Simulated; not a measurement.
**Exchange and kinetic functionals tested on atomic densities: Xe, Np²⁵⁺, Mg, Yb⁺, As⁴⁺, Sc¹⁹⁺**

An exercise on one series of results from a longer session: the logs are not shown, and one member is left open.

Program: a radial shooting solver on a logarithmic mesh, Libxc functionals. Level of theory: non-relativistic Kohn-Sham, LDA (Slater exchange, Perdew-Wang correlation), spin-polarised, spherical densities, point nucleus; open shells are filled with parallel spins first. These are calculated values, not measurements, unless marked.

### The atom as given

```
species : Xe ([Xe]), Np²⁵⁺ ([Xe] 4f14), Mg ([Ne] 3s2), Yb⁺ ([Xe] 4f14 6s1), As⁴⁺ ([Ar] 3d10 4s1), Sc¹⁹⁺ ([He])
```

The first run:

The run's settings:

```text
Z 54
configuration [Xe]
relativity non-relativistic
functional lda,pw
spin polarised
nucleus point
```

Steps of the session up to this table: Xe, [Xe].

One table of the session follows, with a row left open; its other results are not shown here.

It belongs to the step «Xe, [Xe]». Sizes of the orbitals, from the radial functions (bohr):

| level | <r> | outermost maximum (interpolated) | 90 % within | nodes |
| --- | --- | --- | --- | --- |
| 3s | 0.3209 | 0.293 | 0.470 | 2 |
| 3p | 0.3110 | 0.279 | 0.465 | 1 |
| 3d | 0.2814 | 0.227 | 0.441 | 0 |
| 4s | 0.7472 | 0.688 | 1.08 | 3 |
| 4p | 0.7781 | 0.705 | 1.14 | 2 |
| 4d | ? | ? | ? | ? |
| 5s | 1.936 | 1.69 | 2.83 | 4 |
| 5p | 2.327 | 1.92 | 3.50 | 3 |

Estimate the missing values for 4d.

**Answer.** <r>: 0.8718; outermost maximum (interpolated): 0.745; 90 % within: 1.32; nodes: 1. In the column «<r>» it lies between 4p (0.7781) and 5s (1.936).

Run times: 6 timed runs behind this needed 0.04 to 0.22 s of wall time each (median 0.14 s), on one thread (processor not recorded).
